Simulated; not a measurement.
**A spherical quantum dot from 1 to 11 electrons**

Aim: add electrons one at a time to a Woods-Saxon well (radius 8.92 bohr*, depth 5.88 hartree*, edge 0.46 bohr*), with a point charge of +1 at the centre, try the lowest free levels for each, keep the configuration of least energy, and see where shells close.

Program: a radial solver, version 2. Model: non-relativistic spin-polarised Kohn-Sham, LDA (Slater exchange, Perdew-Wang correlation), spherically averaged shells. All values are calculated.

## 1. What is given

| Property | Result |
| --- | --- |
| well | a Woods-Saxon well (radius 8.92 bohr*, depth 5.88 hartree*, edge 0.46 bohr*), with a point charge of +1 at the centre |
| functional | LDA (Slater exchange, Perdew-Wang correlation) |
| levels | named by radial order: 1s, 1p, 1d, 2s, 1f and so on |
| units | effective atomic units, hartree* and bohr* |
| configuration carried in | none |

Each count now gets its runs.

## 2. Electron number 1

Trying: add 1s up. Settings of this run:

```ini
kind = woods-saxon
xc = PW
radius = 8.92  # bohr
depth = 5.88  # hartree
edge = 0.46  # bohr
z = 1  # e
electrons = 1
background = 0  # e
configuration = 1s(up 1, down 0)
```

On the command line:

```console
> python run_model.py task.json out
```

task.json names the series; the program runs every candidate in turn, and a move starts from the lowest state found so far. In the records, mag is the spin moment and err the last SCF error; their hartree and bohr are effective units.

Main fields of the result record, rounded:

```text
status: converged
energy_total [hartree]: -6.35860643
energy_kinetic [hartree]: 0.4675662
energy_external [hartree]: -6.846538
energy_hartree [hartree]: 0.2988902
energy_xc [hartree]: -0.2785248
energy_background [hartree]: 0.0
orbitals [level, occupation, hartree, mean radius in bohr]:
  - ["1s up", 1, -6.14854, 1.57653]
r2_mean [bohr^2]: 3.351844
mag [bohr magneton]: 1
err: 4.5e-12
```

Kept: 1s(up 1, down 0).

## 3. 2 electrons

Trying: add 1s down. Settings of this run:

```ini
kind = woods-saxon
xc = PW
radius = 8.92  # bohr
depth = 5.88  # hartree
edge = 0.46  # bohr
z = 1  # e
electrons = 2
background = 0  # e
configuration = 1s2
```

Main fields of the result record, rounded:

```text
status: converged
energy_total [hartree]: -12.2618793
energy_kinetic [hartree]: 0.5092867
energy_external [hartree]: -13.15782
energy_hartree [hartree]: 0.816779
energy_xc [hartree]: -0.4301226
energy_background [hartree]: 0.0
orbitals [level, occupation, hartree, mean radius in bohr]:
  - ["1s up", 1, -5.78775, 2.34363]
  - ["1s down", 1, -5.78775, 2.34363]
r2_mean [bohr^2]: 7.554595
mag [bohr magneton]: 0
err: 9.5e-11
alpha [bohr^3]: 48.2201
```

Trying: add 1p up. Changed: configuration = 1s(up 1, down 0) 1p(up 1, down 0).

Result:

```text
status: converged
energy_total [hartree]: -12.1107996
energy_kinetic [hartree]: 0.565483
energy_external [hartree]: -12.90545
energy_hartree [hartree]: 0.613616
energy_xc [hartree]: -0.3844503
energy_background [hartree]: 0.0
orbitals [level, occupation, hartree, mean radius in bohr]:
  - ["1s up", 1, -5.93843, 1.72214]
  - ["1p up", 1, -5.68077, 4.59983]
r2_mean [bohr^2]: 13.58572
mag [bohr magneton]: 2
err: 3.1e-10
```

| candidate | configuration | above the lowest (hartree*) |
| --- | --- | --- |
| add 1s down | 1s2 | lowest |
| add 1p up | 1s(up 1, down 0) 1p(up 1, down 0) | 0.151 |

Lowest: 1s2.

## 4. Electron number 3

Trying: add 1p up. Settings of this run:

```ini
kind = woods-saxon
xc = PW
radius = 8.92  # bohr
depth = 5.88  # hartree
edge = 0.46  # bohr
z = 1  # e
electrons = 3
background = 0  # e
configuration = 1s2 1p(up 1, down 0)
```

Main fields of the result record, rounded:

```text
status: converged
energy_total [hartree]: -17.826573
energy_kinetic [hartree]: 0.5993024
energy_external [hartree]: -19.14586
energy_hartree [hartree]: 1.252977
energy_xc [hartree]: -0.5329955
energy_background [hartree]: 0.0
orbitals [level, occupation, hartree, mean radius in bohr]:
  - ["1s up", 1, -5.62144, 2.70748]
  - ["1p up", 1, -5.49691, 5.0295]
  - ["1s down", 1, -5.61722, 2.44708]
r2_mean [bohr^2]: 15.13701
mag [bohr magneton]: 1
err: 1.6e-10
```

Trying: add 2s up. Changed: configuration = 1s2 2s(up 1, down 0).

Result:

```text
status: converged
energy_total [hartree]: -17.8048163
energy_kinetic [hartree]: 0.7010367
energy_external [hartree]: -19.23893
energy_hartree [hartree]: 1.29253
energy_xc [hartree]: -0.5594543
energy_background [hartree]: 0.0
orbitals [level, occupation, hartree, mean radius in bohr]:
  - ["1s up", 1, -5.61893, 2.65974]
  - ["2s up", 1, -5.47461, 4.36932]
  - ["1s down", 1, -5.58918, 3.12184]
r2_mean [bohr^2]: 15.54566
mag [bohr magneton]: 1
err: 3.2e-10
```

Trying: move 1p up to 2s up: the same state as a run above.

| candidate | configuration | above the lowest (hartree*) |
| --- | --- | --- |
| add 1p up | 1s2 1p(up 1, down 0) | lowest |
| add 2s up | 1s2 2s(up 1, down 0) | 0.0218 |
| move 1p up to 2s up | 1s2 2s(up 1, down 0) | 0.0218 |

Kept: 1s2 1p(up 1, down 0).

From the same record, its empty bound levels (hartree) and its density (bohr, e/bohr³):

```text
empty: [["1d up", -5.4069], ["2s up", -5.4725], ["1f up", -5.2974], ["1p down", -5.4763], ["1d down", -5.386], ["2s down", -5.4603], ["1f down", -5.2771]]
r: [0.1556, 0.5467, 0.9377, 1.329, 1.72, 2.111, 2.502, 2.893, 3.284, 3.675, 4.066, 4.457, 4.848, 5.239, 5.63, 6.022, 6.413, 6.804, 7.195, 7.586]
n: [0.2212, 0.104, 0.05147, 0.02708, 0.01525, 0.009223, 0.006022, 0.00425, 0.003224, 0.002594, 0.002168, 0.001841, 0.001553, 0.001276, 0.001003, 0.0007392, 0.0005015, 0.0003048, 0.0001603, 6.951e-05]
```

## 5. N = 4

Trying: add 1p up. Settings of this run:

```ini
kind = woods-saxon
xc = PW
radius = 8.92  # bohr
depth = 5.88  # hartree
edge = 0.46  # bohr
z = 1  # e
electrons = 4
background = 0  # e
configuration = 1s2 1p(up 2, down 0)
```

Main fields of the result record, rounded:

```text
status: converged
energy_total [hartree]: -23.2516993
energy_kinetic [hartree]: 0.7060738
energy_external [hartree]: -25.13119
energy_hartree [hartree]: 1.84493
energy_xc [hartree]: -0.6715101
energy_background [hartree]: 0.0
orbitals [level, occupation, hartree, mean radius in bohr]:
  - ["1s up", 1, -5.45614, 3.04046]
  - ["1p up", 2, -5.35269, 5.18896]
  - ["1s down", 1, -5.45058, 2.49051]
r2_mean [bohr^2]: 19.58817
mag [bohr magneton]: 2
err: 1e-10
```

Trying: add 1p down. Changed: configuration = 1s2 1p(up 1, down 1).

Result:

```text
status: converged
energy_total [hartree]: -23.2361194
energy_kinetic [hartree]: 0.6993039
energy_external [hartree]: -25.1253
energy_hartree [hartree]: 1.842563
energy_xc [hartree]: -0.6526866
energy_background [hartree]: 0.0
orbitals [level, occupation, hartree, mean radius in bohr]:
  - ["1s up", 1, -5.45476, 2.77271]
  - ["1p up", 1, -5.34029, 5.18904]
  - ["1s down", 1, -5.45476, 2.77271]
  - ["1p down", 1, -5.34029, 5.18904]
r2_mean [bohr^2]: 19.61842
mag [bohr magneton]: 0
err: 8.4e-10
```

Trying: add 2s up. Changed: configuration = 1s2 1p(up 1, down 0) 2s(up 1, down 0).

Result:

```text
status: converged
energy_total [hartree]: -23.2276577
energy_kinetic [hartree]: 0.8103659
energy_external [hartree]: -25.2301
energy_hartree [hartree]: 1.887283
energy_xc [hartree]: -0.6952084
energy_background [hartree]: 0.0
orbitals [level, occupation, hartree, mean radius in bohr]:
  - ["1s up", 1, -5.45623, 2.93002]
  - ["1p up", 1, -5.35042, 5.22596]
  - ["2s up", 1, -5.32853, 4.20682]
  - ["1s down", 1, -5.41752, 3.45175]
r2_mean [bohr^2]: 19.78075
mag [bohr magneton]: 2
err: 3.7e-10
```

Trying: move 1p up to 2s up: the same state as a run above.

Trying: move 1p up to 1p down: the same state as a run above.

| candidate | configuration | above the lowest (hartree*) |
| --- | --- | --- |
| add 1p up | 1s2 1p(up 2, down 0) | lowest |
| add 1p down | 1s2 1p(up 1, down 1) | 0.0156 |
| add 2s up | 1s2 1p(up 1, down 0) 2s(up 1, down 0) | 0.0240 |
| move 1p up to 2s up | 1s2 1p(up 1, down 0) 2s(up 1, down 0) | 0.0240 |
| move 1p up to 1p down | 1s2 1p(up 1, down 1) | 0.0156 |

Kept: 1s2 1p(up 2, down 0).

## 6. N = 5

Trying: add 1p up. Settings of this run:

```ini
kind = woods-saxon
xc = PW
radius = 8.92  # bohr
depth = 5.88  # hartree
edge = 0.46  # bohr
z = 1  # e
electrons = 5
background = 0  # e
configuration = 1s2 1p(up 3, down 0)
```

Main fields of the result record, rounded:

```text
status: converged
energy_total [hartree]: -28.5314238
energy_kinetic [hartree]: 0.8240912
energy_external [hartree]: -31.10675
energy_hartree [hartree]: 2.5832
energy_xc [hartree]: -0.8319647
energy_background [hartree]: 0.0
orbitals [level, occupation, hartree, mean radius in bohr]:
  - ["1s up", 1, -5.29467, 3.3882]
  - ["1p up", 3, -5.20671, 5.31808]
  - ["1s down", 1, -5.28939, 2.48797]
r2_mean [bohr^2]: 22.70462
mag [bohr magneton]: 3
err: 1.4e-09
```

Trying: add 2s up. Changed: configuration = 1s2 1p(up 2, down 0) 2s(up 1, down 0).

Result:

```text
status: converged
energy_total [hartree]: -28.5050197
energy_kinetic [hartree]: 0.9285932
energy_external [hartree]: -31.21018
energy_hartree [hartree]: 2.628304
energy_xc [hartree]: -0.8517376
energy_background [hartree]: 0.0
orbitals [level, occupation, hartree, mean radius in bohr]:
  - ["1s up", 1, -5.297, 3.17446]
  - ["1p up", 2, -5.20422, 5.34578]
  - ["2s up", 1, -5.18087, 4.05244]
  - ["1s down", 1, -5.25144, 3.76125]
r2_mean [bohr^2]: 22.76971
mag [bohr magneton]: 3
err: 3.2e-10
```

Trying: add 1p down. Changed: configuration = 1s2 1p(up 2, down 1).

Result:

```text
status: converged
energy_total [hartree]: -28.5050731
energy_kinetic [hartree]: 0.8120078
energy_external [hartree]: -31.0978
energy_hartree [hartree]: 2.580645
energy_xc [hartree]: -0.7999286
energy_background [hartree]: 0.0
orbitals [level, occupation, hartree, mean radius in bohr]:
  - ["1s up", 1, -5.29406, 3.09447]
  - ["1p up", 2, -5.19723, 5.31864]
  - ["1s down", 1, -5.29253, 2.79461]
  - ["1p down", 1, -5.1845, 5.31676]
r2_mean [bohr^2]: 22.72469
mag [bohr magneton]: 1
err: 4.8e-10
```

Trying: move 1p up to 2s up: the same state as a run above.

| candidate | configuration | above the lowest (hartree*) |
| --- | --- | --- |
| add 1p up | 1s2 1p(up 3, down 0) | lowest |
| add 2s up | 1s2 1p(up 2, down 0) 2s(up 1, down 0) | 0.0264 |
| add 1p down | 1s2 1p(up 2, down 1) | 0.0264 |
| move 1p up to 2s up | 1s2 1p(up 2, down 0) 2s(up 1, down 0) | 0.0264 |

The series goes on from 1s2 1p(up 3, down 0).

## 7. 6 electrons

Trying: add 2s up. Settings of this run:

```ini
kind = woods-saxon
xc = PW
radius = 8.92  # bohr
depth = 5.88  # hartree
edge = 0.46  # bohr
z = 1  # e
electrons = 6
background = 0  # e
configuration = 1s2 1p(up 3, down 0) 2s(up 1, down 0)
```

Main fields of the result record, rounded:

```text
status: converged
energy_total [hartree]: -33.6361397
energy_kinetic [hartree]: 1.054667
energy_external [hartree]: -37.1794
energy_hartree [hartree]: 3.512782
energy_xc [hartree]: -1.024188
energy_background [hartree]: 0.0
orbitals [level, occupation, hartree, mean radius in bohr]:
  - ["1s up", 1, -5.14086, 3.40792]
  - ["1p up", 3, -5.0581, 5.45024]
  - ["2s up", 1, -5.03332, 3.89632]
  - ["1s down", 1, -5.08986, 4.05025]
r2_mean [bohr^2]: 25.06915
mag [bohr magneton]: 4
err: 2.2e-10
```

Trying: add 1p down. Changed: configuration = 1s2 1p(up 3, down 1).

Result:

```text
status: converged
energy_total [hartree]: -33.6302518
energy_kinetic [hartree]: 0.9352018
energy_external [hartree]: -37.06069
energy_hartree [hartree]: 3.462058
energy_xc [hartree]: -0.9668239
energy_background [hartree]: 0.0
orbitals [level, occupation, hartree, mean radius in bohr]:
  - ["1s up", 1, -5.13614, 3.44648]
  - ["1p up", 3, -5.05309, 5.42843]
  - ["1s down", 1, -5.13496, 2.76441]
  - ["1p down", 1, -5.03041, 5.42378]
r2_mean [bohr^2]: 25.09932
mag [bohr magneton]: 2
err: 1.8e-10
```

Trying: add 2s down. Changed: configuration = 1s2 1p(up 3, down 0) 2s(up 0, down 1).

Result:

```text
status: converged
energy_total [hartree]: -33.6228756
energy_kinetic [hartree]: 1.061079
energy_external [hartree]: -37.15868
energy_hartree [hartree]: 3.485881
energy_xc [hartree]: -1.01116
energy_background [hartree]: 0.0
orbitals [level, occupation, hartree, mean radius in bohr]:
  - ["1s up", 1, -5.12042, 4.34213]
  - ["1p up", 3, -5.05682, 5.44165]
  - ["1s down", 1, -5.1343, 2.70724]
  - ["2s down", 1, -5.02105, 4.52176]
r2_mean [bohr^2]: 25.31189
mag [bohr magneton]: 2
err: 1.1e-10
```

Trying: move 2s up to 1p down: the same state as a run above.

| candidate | configuration | above the lowest (hartree*) |
| --- | --- | --- |
| add 2s up | 1s2 1p(up 3, down 0) 2s(up 1, down 0) | lowest |
| add 1p down | 1s2 1p(up 3, down 1) | 0.00589 |
| add 2s down | 1s2 1p(up 3, down 0) 2s(up 0, down 1) | 0.0133 |
| move 2s up to 1p down | 1s2 1p(up 3, down 1) | 0.00589 |

Kept: 1s2 1p(up 3, down 0) 2s(up 1, down 0).

From the same record, its empty bound levels (hartree) and its density (bohr, e/bohr³):

```text
empty: [["1d up", -4.9823], ["1f up", -4.8838], ["2p up", -4.7498], ["1g up", -4.7644], ["1p down", -5.0202], ["1d down", -4.9444], ["2s down", -4.9675], ["1f down", -4.8464], ["2p down", -4.7175], ["1g down", -4.7279]]
r: [0.2003, 0.7035, 1.207, 1.71, 2.213, 2.717, 3.22, 3.723, 4.226, 4.73, 5.233, 5.736, 6.239, 6.743, 7.246, 7.749, 8.252, 8.756, 9.259, 9.762]
n: [0.2149, 0.08088, 0.03259, 0.01443, 0.007341, 0.004608, 0.003724, 0.003653, 0.003889, 0.004109, 0.004068, 0.003626, 0.002799, 0.001782, 0.0008769, 0.0003016, 6.372e-05, 7.313e-06, 4.719e-07, 2.039e-08]
```

## 8. Electron number 7

Trying: add 1p down. Settings of this run:

```ini
kind = woods-saxon
xc = PW
radius = 8.92  # bohr
depth = 5.88  # hartree
edge = 0.46  # bohr
z = 1  # e
electrons = 7
background = 0  # e
configuration = 1s2 1p(up 3, down 1) 2s(up 1, down 0)
```

Main fields of the result record, rounded:

```text
status: converged
energy_total [hartree]: -38.5885735
energy_kinetic [hartree]: 1.187653
energy_external [hartree]: -43.12606
energy_hartree [hartree]: 4.525765
energy_xc [hartree]: -1.17593
energy_background [hartree]: 0.0
orbitals [level, occupation, hartree, mean radius in bohr]:
  - ["1s up", 1, -4.98656, 3.40156]
  - ["1p up", 3, -4.90645, 5.53897]
  - ["2s up", 1, -4.88638, 3.94306]
  - ["1s down", 1, -4.94422, 4.44184]
  - ["1p down", 1, -4.88391, 5.5486]
r2_mean [bohr^2]: 27.04218
mag [bohr magneton]: 3
err: 3.2e-10
```

Trying: add 1d up. Changed: configuration = 1s2 1p(up 3, down 0) 1d(up 1, down 0) 2s(up 1, down 0).

Result:

```text
status: converged
energy_total [hartree]: -38.5483354
energy_kinetic [hartree]: 1.269899
energy_external [hartree]: -43.1276
energy_hartree [hartree]: 4.517564
energy_xc [hartree]: -1.208202
energy_background [hartree]: 0.0
orbitals [level, occupation, hartree, mean radius in bohr]:
  - ["1s up", 1, -4.99054, 3.60908]
  - ["1p up", 3, -4.91516, 5.54036]
  - ["1d up", 1, -4.84202, 5.8126]
  - ["2s up", 1, -4.88943, 3.76106]
  - ["1s down", 1, -4.93599, 4.23588]
r2_mean [bohr^2]: 27.2224
mag [bohr magneton]: 5
err: 4.2e-10
```

Trying: add 2s down. Changed: configuration = 1s2 1p(up 3, down 0) 2s2.

Result:

```text
status: converged
energy_total [hartree]: -38.5129915
energy_kinetic [hartree]: 1.299614
energy_external [hartree]: -43.34764
energy_hartree [hartree]: 4.753405
energy_xc [hartree]: -1.21837
energy_background [hartree]: 0.0
orbitals [level, occupation, hartree, mean radius in bohr]:
  - ["1s up", 1, -4.94763, 5.08929]
  - ["1p up", 3, -4.90015, 5.63664]
  - ["2s up", 1, -4.78498, 2.83439]
  - ["1s down", 1, -4.91998, 4.92327]
  - ["2s down", 1, -4.77718, 2.92318]
r2_mean [bohr^2]: 25.92059
mag [bohr magneton]: 3
err: 1.7e-09
```

Trying: move 2s up to 1p down. Changed: configuration = 1s2 1p(up 3, down 2).

Result:

```text
status: converged
energy_total [hartree]: -38.5909621
energy_kinetic [hartree]: 1.05619
energy_external [hartree]: -43.00723
energy_hartree [hartree]: 4.484057
energy_xc [hartree]: -1.123977
energy_background [hartree]: 0.0
orbitals [level, occupation, hartree, mean radius in bohr]:
  - ["1s up", 1, -4.9805, 3.45778]
  - ["1p up", 3, -4.90066, 5.52339]
  - ["1s down", 1, -4.9811, 3.05498]
  - ["1p down", 2, -4.89065, 5.52074]
r2_mean [bohr^2]: 27.0101
mag [bohr magneton]: 1
err: 1.1e-09
```

Trying: move 1p down to 2s down. Changed: configuration = 1s2 1p(up 3, down 1) 2s(up 0, down 1).

Result:

```text
status: converged
energy_total [hartree]: -38.5818427
energy_kinetic [hartree]: 1.193209
energy_external [hartree]: -43.11697
energy_hartree [hartree]: 4.512332
energy_xc [hartree]: -1.170409
energy_background [hartree]: 0.0
orbitals [level, occupation, hartree, mean radius in bohr]:
  - ["1s up", 1, -4.96209, 4.58735]
  - ["1p up", 3, -4.90449, 5.54074]
  - ["1s down", 1, -4.98127, 2.96456]
  - ["1p down", 1, -4.88895, 5.53569]
  - ["2s down", 1, -4.8789, 4.3407]
r2_mean [bohr^2]: 27.15367
mag [bohr magneton]: 1
err: 2.1e-10
```

| candidate | configuration | above the lowest (hartree*) |
| --- | --- | --- |
| add 1p down | 1s2 1p(up 3, down 1) 2s(up 1, down 0) | 0.00239 |
| add 1d up | 1s2 1p(up 3, down 0) 1d(up 1, down 0) 2s(up 1, down 0) | 0.0426 |
| add 2s down | 1s2 1p(up 3, down 0) 2s2 | 0.0780 |
| move 2s up to 1p down | 1s2 1p(up 3, down 2) | lowest |
| move 1p down to 2s down | 1s2 1p(up 3, down 1) 2s(up 0, down 1) | 0.00912 |

The series goes on from 1s2 1p(up 3, down 2).

## 9. N = 8

Trying: add 1p down. Settings of this run:

```ini
kind = woods-saxon
xc = PW
radius = 8.92  # bohr
depth = 5.88  # hartree
edge = 0.46  # bohr
z = 1  # e
electrons = 8
background = 0  # e
configuration = 1s2 1p6
```

Main fields of the result record, rounded:

```text
status: converged
energy_total [hartree]: -43.4111869
energy_kinetic [hartree]: 1.185718
energy_external [hartree]: -48.94476
energy_hartree [hartree]: 5.645985
energy_xc [hartree]: -1.298132
energy_background [hartree]: 0.0
orbitals [level, occupation, hartree, mean radius in bohr]:
  - ["1s up", 1, -4.82826, 3.39809]
  - ["1p up", 3, -4.74973, 5.60649]
  - ["1s down", 1, -4.82826, 3.39809]
  - ["1p down", 3, -4.74973, 5.60649]
r2_mean [bohr^2]: 28.60457
mag [bohr magneton]: 0
err: 4.9e-10
alpha [bohr^3]: 324.8472
```

Trying: add 2s down. Changed: configuration = 1s2 1p(up 3, down 2) 2s(up 0, down 1).

Result:

```text
status: converged
energy_total [hartree]: -43.4002952
energy_kinetic [hartree]: 1.332093
energy_external [hartree]: -49.06648
energy_hartree [hartree]: 5.679742
energy_xc [hartree]: -1.34565
energy_background [hartree]: 0.0
orbitals [level, occupation, hartree, mean radius in bohr]:
  - ["1s up", 1, -4.80646, 4.80397]
  - ["1p up", 3, -4.75364, 5.62862]
  - ["1s down", 1, -4.82945, 3.23458]
  - ["1p down", 2, -4.74784, 5.61865]
  - ["2s down", 1, -4.73509, 4.14074]
r2_mean [bohr^2]: 28.68562
mag [bohr magneton]: 0
err: 9.8e-11
```

Trying: add 2s up. Changed: configuration = 1s2 1p(up 3, down 2) 2s(up 1, down 0).

Result:

```text
status: converged
energy_total [hartree]: -43.4029787
energy_kinetic [hartree]: 1.329063
energy_external [hartree]: -49.06945
energy_hartree [hartree]: 5.684906
energy_xc [hartree]: -1.347499
energy_background [hartree]: 0.0
orbitals [level, occupation, hartree, mean radius in bohr]:
  - ["1s up", 1, -4.83245, 3.44211]
  - ["1p up", 3, -4.75581, 5.62007]
  - ["2s up", 1, -4.7385, 3.94921]
  - ["1s down", 1, -4.79839, 4.74849]
  - ["1p down", 2, -4.7446, 5.63182]
r2_mean [bohr^2]: 28.64582
mag [bohr magneton]: 2
err: 4.5e-10
```

Trying: move 1p up to 2s up. Changed: configuration = 1s2 1p(up 2, down 3) 2s(up 1, down 0).

Result:

```text
status: converged
energy_total [hartree]: -43.4002952
energy_kinetic [hartree]: 1.332093
energy_external [hartree]: -49.06648
energy_hartree [hartree]: 5.679742
energy_xc [hartree]: -1.34565
energy_background [hartree]: 0.0
orbitals [level, occupation, hartree, mean radius in bohr]:
  - ["1s up", 1, -4.82945, 3.23458]
  - ["1p up", 2, -4.74784, 5.61865]
  - ["2s up", 1, -4.73509, 4.14074]
  - ["1s down", 1, -4.80646, 4.80397]
  - ["1p down", 3, -4.75364, 5.62862]
r2_mean [bohr^2]: 28.68562
mag [bohr magneton]: 0
err: 9.8e-11
```

Trying: move 1p down to 2s up: the same state as a run above.

Trying: move 1p down to 2s down: the same state as a run above.

| candidate | configuration | above the lowest (hartree*) |
| --- | --- | --- |
| add 1p down | 1s2 1p6 | lowest |
| add 2s down | 1s2 1p(up 3, down 2) 2s(up 0, down 1) | 0.0109 |
| add 2s up | 1s2 1p(up 3, down 2) 2s(up 1, down 0) | 0.00821 |
| move 1p up to 2s up | 1s2 1p(up 2, down 3) 2s(up 1, down 0) | 0.0109 |
| move 1p down to 2s up | 1s2 1p(up 3, down 2) 2s(up 1, down 0) | 0.00821 |
| move 1p down to 2s down | 1s2 1p(up 3, down 2) 2s(up 0, down 1) | 0.0109 |

Kept: 1s2 1p6.

## 10. N = 9

Trying: add 2s up. Settings of this run:

```ini
kind = woods-saxon
xc = PW
radius = 8.92  # bohr
depth = 5.88  # hartree
edge = 0.46  # bohr
z = 1  # e
electrons = 9
background = 0  # e
configuration = 1s2 1p6 2s(up 1, down 0)
```

Main fields of the result record, rounded:

```text
status: converged
energy_total [hartree]: -48.0774296
energy_kinetic [hartree]: 1.476966
energy_external [hartree]: -55.00684
energy_hartree [hartree]: 6.986262
energy_xc [hartree]: -1.533817
energy_background [hartree]: 0.0
orbitals [level, occupation, hartree, mean radius in bohr]:
  - ["1s up", 1, -4.6791, 3.52376]
  - ["1p up", 3, -4.60643, 5.69469]
  - ["2s up", 1, -4.59053, 3.91669]
  - ["1s down", 1, -4.65318, 4.99375]
  - ["1p down", 3, -4.60422, 5.70732]
r2_mean [bohr^2]: 29.99713
mag [bohr magneton]: 1
err: 3.6e-11
```

Trying: add 1d up. Changed: configuration = 1s2 1p6 1d(up 1, down 0).

Result:

```text
status: converged
energy_total [hartree]: -48.0212446
energy_kinetic [hartree]: 1.406139
energy_external [hartree]: -54.8659
energy_hartree [hartree]: 6.925674
energy_xc [hartree]: -1.487159
energy_background [hartree]: 0.0
orbitals [level, occupation, hartree, mean radius in bohr]:
  - ["1s up", 1, -4.67869, 3.8231]
  - ["1p up", 3, -4.61083, 5.68275]
  - ["1d up", 1, -4.54161, 5.92928]
  - ["1s down", 1, -4.68355, 3.18051]
  - ["1p down", 3, -4.60208, 5.66883]
r2_mean [bohr^2]: 30.16712
mag [bohr magneton]: 1
err: 7.7e-10
```

| candidate | configuration | above the lowest (hartree*) |
| --- | --- | --- |
| add 2s up | 1s2 1p6 2s(up 1, down 0) | lowest |
| add 1d up | 1s2 1p6 1d(up 1, down 0) | 0.0562 |

Lowest: 1s2 1p6 2s(up 1, down 0).

From the same record, its empty bound levels (hartree) and its density (bohr, e/bohr³):

```text
empty: [["1d up", -4.5376], ["1f up", -4.4457], ["2p up", -4.2906], ["1g up", -4.3326], ["1d down", -4.5357], ["2s down", -4.5156], ["1f down", -4.4438], ["2p down", -4.278], ["1g down", -4.3307]]
r: [0.2191, 0.7696, 1.32, 1.871, 2.421, 2.972, 3.522, 4.073, 4.623, 5.174, 5.724, 6.275, 6.825, 7.376, 7.926, 8.477, 9.027, 9.578, 10.13, 10.68]
n: [0.1961, 0.06626, 0.02393, 0.009745, 0.005053, 0.003805, 0.003965, 0.004747, 0.005691, 0.006355, 0.006287, 0.005234, 0.00343, 0.001602, 0.0004638, 6.95e-05, 4.975e-06, 1.942e-07, 5.6e-09, 1.452e-10]
```

(Part 1 of 2 ends here.)
